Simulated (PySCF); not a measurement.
# Changing the system itself: SrC (triplet)

One physical setting of the base script is moved in each run, with the edits that it forces.

Method: method and basis as typed in the scripts; program: PySCF 2.14.0.

6 further runs of the same task are left out: 6 that didn't finish.

### 1 The starting structure

SrC (triplet): 2 atoms, charge 0, spin multiplicity 3.

Bond lengths: Sr1–C2 2.178 Å.

### 2 The run that the others are compared with

Contents of input.py:

```python
from pyscf import gto, dft

mol = gto.M(
    atom='Sr 0 0 0; C 0 0 2.178',
    basis='crenbl',
    ecp={'Sr': 'crenbl', 'C': 'crenbl'},
    charge=0,
    spin=2,
    symmetry=True,
    verbose=3,
)
mf = dft.UKS(mol, xc='hcth407')
mf.kernel()
mf.mulliken_pop()
mf.dip_moment()
print('orbital energies (hartree):', [e[max(0, n-3):n+3].round(4) for e, n in zip(mf.mo_energy, mol.nelec)])
```

On the command line:

```console
$ python input.py
```

The log of this run is left out.

It gives: E(SCF) = -36.235732 Eh, ⟨S²⟩ = 2.659, μ = 3.34 D.

⟨S²⟩ = 2.66 against 2.00 for a pure state: the determinant is spin-contaminated. The bond length is a typed value, not an optimised one. The triplet is typed in the script; nothing here shows that it is the ground state.

### 3 Bond 3.267 Å

Edit 1 changes bond length: 2.178 Å → 3.267 Å.

Edit input.py of step 2 so:

```diff
@@ -3,3 +3,3 @@
 mol = gto.M(
-    atom='Sr 0 0 0; C 0 0 2.178',
+    atom='Sr 0 0 0; C 0 0 3.267',
     basis='crenbl',
```

On the command line:

```console
$ python input.py
```

What it wrote:

```text
converged SCF energy = -36.2638178231093  <S^2> = 2.5809087  2S+1 = 3.3650609
 ** Mulliken pop       alpha | beta **
pop of  0 Sr 4s       -0.77714 | -0.82127
pop of  0 Sr 5s        1.07583 | 1.13310
pop of  0 Sr 6s        0.69937 | 0.68672
pop of  0 Sr 7s        0.26786 | 0.65394
pop of  0 Sr 8s        0.08060 | 0.26856
pop of  0 Sr 4px      -0.03821 | -0.03803
pop of  0 Sr 4py      -0.03821 | -0.03803
pop of  0 Sr 4pz      -0.03847 | -0.03854
pop of  0 Sr 5px       0.58732 | 0.58547
pop of  0 Sr 5py       0.58732 | 0.58547
pop of  0 Sr 5pz       0.59160 | 0.59258
pop of  0 Sr 6px       0.44103 | 0.44107
pop of  0 Sr 6py       0.44103 | 0.44107
pop of  0 Sr 6pz       0.43728 | 0.43616
pop of  0 Sr 7px       0.03152 | 0.01298
pop of  0 Sr 7py       0.03152 | 0.01298
pop of  0 Sr 7pz       0.02483 | 0.07960
pop of  0 Sr 8px       0.01961 | -0.00148
pop of  0 Sr 8py       0.01961 | -0.00148
pop of  0 Sr 8pz      -0.00106 | 0.00769
pop of  1 C 2s       -0.03088 | -0.02700
pop of  1 C 3s        0.55479 | 0.50320
pop of  1 C 4s        0.34111 | 0.17092
pop of  1 C 5s        0.13584 | 0.33403
pop of  1 C 2px       0.01494 | 0.00000
pop of  1 C 2py       0.01494 | 0.00000
pop of  1 C 2pz       0.00974 | 0.00019
pop of  1 C 3px       0.16896 | -0.00000
pop of  1 C 3py       0.16896 | -0.00000
pop of  1 C 3pz       0.11106 | 0.00223
pop of  1 C 4px       0.41836 | 0.00000
pop of  1 C 4py       0.41836 | 0.00000
pop of  1 C 4pz       0.28016 | 0.00819
pop of  1 C 5px       0.35646 | -0.00003
pop of  1 C 5py       0.35646 | -0.00003
pop of  1 C 5pz       0.23747 | 0.00971
In total             8.00000 | 6.00000
 ** Mulliken atomic charges   ( Nelec_alpha | Nelec_beta ) **
charge of  0Sr =      0.55818  (     4.44324      4.99858 )
charge of  1C =     -0.55818  (     3.55676      1.00142 )
Dipole moment(X, Y, Z, Debye):  0.00000,  0.00000, -6.18006
orbital energies (hartree): [array([-0.1657, -0.1354, -0.1354, -0.1274, -0.0581, -0.0581]), array([-0.8951, -0.3203, -0.1559, -0.0728, -0.0728, -0.0627])]
```

It took 2.7 s on 1 thread, shared host.

This run: E(SCF) = -36.263818 Eh (-0.7642 eV from the base), ⟨S²⟩ = 2.581, μ = 6.18 D.

⟨S²⟩ = 2.58 against 2.00 for a pure state: the determinant is spin-contaminated.

### 4 Bond 2.243 Å

Edit 2 changes bond length: 2.178 Å → 2.243 Å.

Edit input.py of step 2 so:

```diff
@@ -3,3 +3,3 @@
 mol = gto.M(
-    atom='Sr 0 0 0; C 0 0 2.178',
+    atom='Sr 0 0 0; C 0 0 2.243',
     basis='crenbl',
```

On the command line:

```console
$ python input.py
```

What it wrote:

```text
converged SCF energy = -36.2478902099571  <S^2> = 2.6597177  2S+1 = 3.4115789
 ** Mulliken pop       alpha | beta **
pop of  0 Sr 4s       -0.78832 | -0.81611
pop of  0 Sr 5s        1.09089 | 1.12509
pop of  0 Sr 6s        0.70094 | 0.69016
pop of  0 Sr 7s        0.11579 | 0.56791
pop of  0 Sr 8s        0.03873 | 0.26450
pop of  0 Sr 4px      -0.03844 | -0.03785
pop of  0 Sr 4py      -0.03844 | -0.03785
pop of  0 Sr 4pz      -0.03893 | -0.03921
pop of  0 Sr 5px       0.58934 | 0.58221
pop of  0 Sr 5py       0.58934 | 0.58221
pop of  0 Sr 5pz       0.59405 | 0.59811
pop of  0 Sr 6px       0.44051 | 0.44333
pop of  0 Sr 6py       0.44051 | 0.44333
pop of  0 Sr 6pz       0.43803 | 0.43414
pop of  0 Sr 7px       0.04386 | 0.01407
pop of  0 Sr 7py       0.04386 | 0.01407
pop of  0 Sr 7pz      -0.00402 | 0.07359
pop of  0 Sr 8px       0.01206 | -0.00159
pop of  0 Sr 8py       0.01206 | -0.00159
pop of  0 Sr 8pz       0.01538 | 0.04702
pop of  1 C 2s       -0.03045 | -0.02691
pop of  1 C 3s        0.52459 | 0.47350
pop of  1 C 4s        0.40124 | 0.24236
pop of  1 C 5s        0.12715 | 0.32165
pop of  1 C 2px       0.01438 | 0.00000
pop of  1 C 2py       0.01438 | 0.00000
pop of  1 C 2pz       0.01373 | 0.00071
pop of  1 C 3px       0.16056 | 0.00002
pop of  1 C 3py       0.16056 | 0.00002
pop of  1 C 3pz       0.14816 | 0.00797
pop of  1 C 4px       0.41742 | 0.00019
pop of  1 C 4py       0.41742 | 0.00019
pop of  1 C 4pz       0.40257 | 0.02956
pop of  1 C 5px       0.36029 | -0.00038
pop of  1 C 5py       0.36029 | -0.00038
pop of  1 C 5pz       0.25048 | 0.00598
In total             8.00000 | 6.00000
 ** Mulliken atomic charges   ( Nelec_alpha | Nelec_beta ) **
charge of  0Sr =      0.79726  (     4.25720      4.94554 )
charge of  1C =     -0.79726  (     3.74280      1.05446 )
Dipole moment(X, Y, Z, Debye):  0.00000,  0.00000, -3.55842
orbital energies (hartree): [array([-0.1757, -0.1735, -0.1735, -0.1235, -0.0626, -0.0626]), array([-0.8746, -0.3495, -0.1358, -0.0852, -0.0852, -0.059 ])]
```

Run time: 2.7 s. Hardware: 1 thread, shared host.

Outcome: E(SCF) = -36.247890 Eh (-0.3308 eV from the base), ⟨S²⟩ = 2.660, μ = 3.56 D.

### 5 Bond 2.33 Å

Edit 3 changes bond length: 2.178 Å → 2.33 Å.

Edit input.py of step 2 so:

```diff
@@ -3,3 +3,3 @@
 mol = gto.M(
-    atom='Sr 0 0 0; C 0 0 2.178',
+    atom='Sr 0 0 0; C 0 0 2.33',
     basis='crenbl',
```

On the command line:

```console
$ python input.py
```

What it wrote:

```text
converged SCF energy = -36.2597822459153  <S^2> = 2.6589191  2S+1 = 3.4111107
 ** Mulliken pop       alpha | beta **
pop of  0 Sr 4s       -0.78523 | -0.81606
pop of  0 Sr 5s        1.08704 | 1.12529
pop of  0 Sr 6s        0.70062 | 0.68946
pop of  0 Sr 7s        0.12987 | 0.57583
pop of  0 Sr 8s        0.03581 | 0.26263
pop of  0 Sr 4px      -0.03841 | -0.03788
pop of  0 Sr 4py      -0.03841 | -0.03788
pop of  0 Sr 4pz      -0.03889 | -0.03917
pop of  0 Sr 5px       0.58909 | 0.58283
pop of  0 Sr 5py       0.58909 | 0.58283
pop of  0 Sr 5pz       0.59434 | 0.59823
pop of  0 Sr 6px       0.44037 | 0.44287
pop of  0 Sr 6py       0.44037 | 0.44287
pop of  0 Sr 6pz       0.43832 | 0.43485
pop of  0 Sr 7px       0.04590 | 0.01396
pop of  0 Sr 7py       0.04590 | 0.01396
pop of  0 Sr 7pz      -0.00378 | 0.08010
pop of  0 Sr 8px       0.01328 | -0.00157
pop of  0 Sr 8py       0.01328 | -0.00157
pop of  0 Sr 8pz       0.01427 | 0.04176
pop of  1 C 2s       -0.03037 | -0.02672
pop of  1 C 3s        0.52687 | 0.47486
pop of  1 C 4s        0.39239 | 0.22807
pop of  1 C 5s        0.12995 | 0.32596
pop of  1 C 2px       0.01434 | 0.00000
pop of  1 C 2py       0.01434 | 0.00000
pop of  1 C 2pz       0.01335 | 0.00066
pop of  1 C 3px       0.16056 | 0.00001
pop of  1 C 3py       0.16056 | 0.00001
pop of  1 C 3pz       0.14538 | 0.00744
pop of  1 C 4px       0.41413 | 0.00013
pop of  1 C 4py       0.41413 | 0.00013
pop of  1 C 4pz       0.39064 | 0.02731
pop of  1 C 5px       0.36076 | -0.00034
pop of  1 C 5py       0.36076 | -0.00034
pop of  1 C 5pz       0.25941 | 0.00950
In total             8.00000 | 6.00000
 ** Mulliken atomic charges   ( Nelec_alpha | Nelec_beta ) **
charge of  0Sr =      0.77384  (     4.27281      4.95334 )
charge of  1C =     -0.77384  (     3.72719      1.04666 )
Dipole moment(X, Y, Z, Debye):  0.00000,  0.00000, -3.84008
orbital energies (hartree): [array([-0.1768, -0.1682, -0.1682, -0.1243, -0.0614, -0.0614]), array([-0.8741, -0.3474, -0.138 , -0.0826, -0.0826, -0.0584])]
```

It took 2.9 s on 1 thread, shared host.

Outcome: E(SCF) = -36.259782 Eh (-0.6544 eV from the base), ⟨S²⟩ = 2.659, μ = 3.84 D.

### 6 Electric field 0.005 a.u.

Edit 4 changes electric field: none → 0.005 a.u.; point-group symmetry: on → off.

Edit input.py of step 2 so:

```diff
@@ -8,3 +8,2 @@
     spin=2,
-    symmetry=True,
     verbose=3,
@@ -12,2 +11,7 @@
 mf = dft.UKS(mol, xc='hcth407')
+field = 0.005  # electric field along z, atomic units
+h = mf.get_hcore() + field*mol.intor('int1e_r')[2]
+mf.get_hcore = lambda *args: h
+e_nuc = mol.energy_nuc() - field*mol.atom_charges() @ mol.atom_coords()[:, 2]
+mf.energy_nuc = lambda *args: e_nuc
 mf.kernel()
```

On the command line:

```console
$ python input.py
```

What it wrote:

```text
converged SCF energy = -36.2307534045068  <S^2> = 2.6668094  2S+1 = 3.4157338
 ** Mulliken pop       alpha | beta **
pop of  0 Sr 4s       -0.79372 | -0.81000
pop of  0 Sr 5s        1.09800 | 1.11724
pop of  0 Sr 6s        0.70108 | 0.69276
pop of  0 Sr 7s        0.11236 | 0.44626
pop of  0 Sr 8s        0.05251 | 0.29898
pop of  0 Sr 4px      -0.03847 | -0.03787
pop of  0 Sr 4py      -0.03847 | -0.03787
pop of  0 Sr 4pz      -0.03887 | -0.03947
pop of  0 Sr 5px       0.58943 | 0.58235
pop of  0 Sr 5py       0.58943 | 0.58235
pop of  0 Sr 5pz       0.59260 | 0.60072
pop of  0 Sr 6px       0.44135 | 0.44338
pop of  0 Sr 6py       0.44135 | 0.44338
pop of  0 Sr 6pz       0.43826 | 0.43164
pop of  0 Sr 7px       0.04263 | 0.01383
pop of  0 Sr 7py       0.04263 | 0.01383
pop of  0 Sr 7pz      -0.00129 | 0.12510
pop of  0 Sr 8px       0.00992 | -0.00154
pop of  0 Sr 8py       0.00992 | -0.00154
pop of  0 Sr 8pz       0.02285 | 0.07486
pop of  1 C 2s       -0.03075 | -0.02693
pop of  1 C 3s        0.52688 | 0.46905
pop of  1 C 4s        0.41327 | 0.25948
pop of  1 C 5s        0.11559 | 0.31612
pop of  1 C 2px       0.01460 | 0.00000
pop of  1 C 2py       0.01460 | 0.00000
pop of  1 C 2pz       0.01375 | 0.00066
pop of  1 C 3px       0.16217 | 0.00003
pop of  1 C 3py       0.16217 | 0.00003
pop of  1 C 3pz       0.14708 | 0.00732
pop of  1 C 4px       0.42647 | 0.00026
pop of  1 C 4py       0.42647 | 0.00026
pop of  1 C 4pz       0.40359 | 0.02787
pop of  1 C 5px       0.35190 | -0.00044
pop of  1 C 5py       0.35190 | -0.00044
pop of  1 C 5pz       0.22680 | 0.00835
In total             8.00000 | 6.00000
 ** Mulliken atomic charges   ( Nelec_alpha | Nelec_beta ) **
charge of  0Sr =      0.78808  (     4.27351      4.93841 )
charge of  1C =     -0.78808  (     3.72649      1.06159 )
Dipole moment(X, Y, Z, Debye): -0.00000,  0.00000, -1.71212
orbital energies (hartree): [array([-0.1712, -0.1712, -0.1698, -0.1228, -0.0585, -0.0585]), array([-0.8767, -0.3455, -0.1413, -0.0852, -0.0852, -0.0515])]
```

Run time: 3 s. Hardware: 1 thread, shared host.

This run: E(SCF) = -36.230753 Eh (+0.1355 eV from the base), ⟨S²⟩ = 2.667, μ = 1.71 D.

⟨S²⟩ = 2.67 against 2.00 for a pure state: the determinant is spin-contaminated.

### 7 Bond 2.723 Å

Edit 5 changes bond length: 2.178 Å → 2.723 Å.

Edit input.py of step 2 so:

```diff
@@ -3,3 +3,3 @@
 mol = gto.M(
-    atom='Sr 0 0 0; C 0 0 2.178',
+    atom='Sr 0 0 0; C 0 0 2.723',
     basis='crenbl',
```

On the command line:

```console
$ python input.py
```

What it wrote:

```text
converged SCF energy = -36.2764189114187  <S^2> = 2.6402481  2S+1 = 3.4001459
 ** Mulliken pop       alpha | beta **
pop of  0 Sr 4s       -0.77756 | -0.81762
pop of  0 Sr 5s        1.07691 | 1.12796
pop of  0 Sr 6s        0.69988 | 0.68761
pop of  0 Sr 7s        0.19670 | 0.61578
pop of  0 Sr 8s        0.03782 | 0.26100
pop of  0 Sr 4px      -0.03831 | -0.03799
pop of  0 Sr 4py      -0.03831 | -0.03799
pop of  0 Sr 4pz      -0.03870 | -0.03890
pop of  0 Sr 5px       0.58833 | 0.58470
pop of  0 Sr 5py       0.58833 | 0.58470
pop of  0 Sr 5pz       0.59389 | 0.59659
pop of  0 Sr 6px       0.44028 | 0.44155
pop of  0 Sr 6py       0.44028 | 0.44155
pop of  0 Sr 6pz       0.43732 | 0.43511
pop of  0 Sr 7px       0.04479 | 0.01336
pop of  0 Sr 7py       0.04479 | 0.01336
pop of  0 Sr 7pz       0.00794 | 0.09373
pop of  0 Sr 8px       0.01821 | -0.00150
pop of  0 Sr 8py       0.01821 | -0.00150
pop of  0 Sr 8pz       0.00805 | 0.02152
pop of  1 C 2s       -0.03045 | -0.02654
pop of  1 C 3s        0.53961 | 0.48646
pop of  1 C 4s        0.36068 | 0.18698
pop of  1 C 5s        0.13673 | 0.33369
pop of  1 C 2px       0.01443 | 0.00000
pop of  1 C 2py       0.01443 | 0.00000
pop of  1 C 2pz       0.01177 | 0.00042
pop of  1 C 3px       0.16278 | 0.00000
pop of  1 C 3py       0.16278 | 0.00000
pop of  1 C 3pz       0.13147 | 0.00482
pop of  1 C 4px       0.40978 | 0.00002
pop of  1 C 4py       0.40978 | 0.00002
pop of  1 C 4pz       0.34026 | 0.01751
pop of  1 C 5px       0.35972 | -0.00014
pop of  1 C 5py       0.35972 | -0.00014
pop of  1 C 5pz       0.26769 | 0.01386
In total             8.00000 | 6.00000
 ** Mulliken atomic charges   ( Nelec_alpha | Nelec_beta ) **
charge of  0Sr =      0.66812  (     4.34884      4.98304 )
charge of  1C =     -0.66812  (     3.65116      1.01696 )
Dipole moment(X, Y, Z, Debye):  0.00000,  0.00000, -4.96991
orbital energies (hartree): [array([-0.175 , -0.15  , -0.15  , -0.1268, -0.0583, -0.0583]), array([-0.8815, -0.3342, -0.147 , -0.0751, -0.0751, -0.0588])]
```

Run time: 3.6 s. Hardware: 1 thread, shared host.

Outcome: E(SCF) = -36.276419 Eh (-1.1071 eV from the base), ⟨S²⟩ = 2.640, μ = 4.97 D.

⟨S²⟩ = 2.64 against 2.00 for a pure state: the determinant is spin-contaminated.

### 8 Side by side

```
                      run  E(SCF) (hartree)  from base (eV)  SCF dipole (D)
                     base        -36.235732               0            3.34
             bond 3.267 Å        -36.263818         -0.7642            6.18
             bond 2.243 Å        -36.247890         -0.3308            3.56
              bond 2.33 Å        -36.259782         -0.6544            3.84
electric field 0.005 a.u.        -36.230753         +0.1355            1.71
             bond 2.723 Å        -36.276419         -1.1071            4.97
```

What this shows: The largest comparable shift of the SCF energy, -1.107 eV, comes with the run “bond 2.723 Å”.
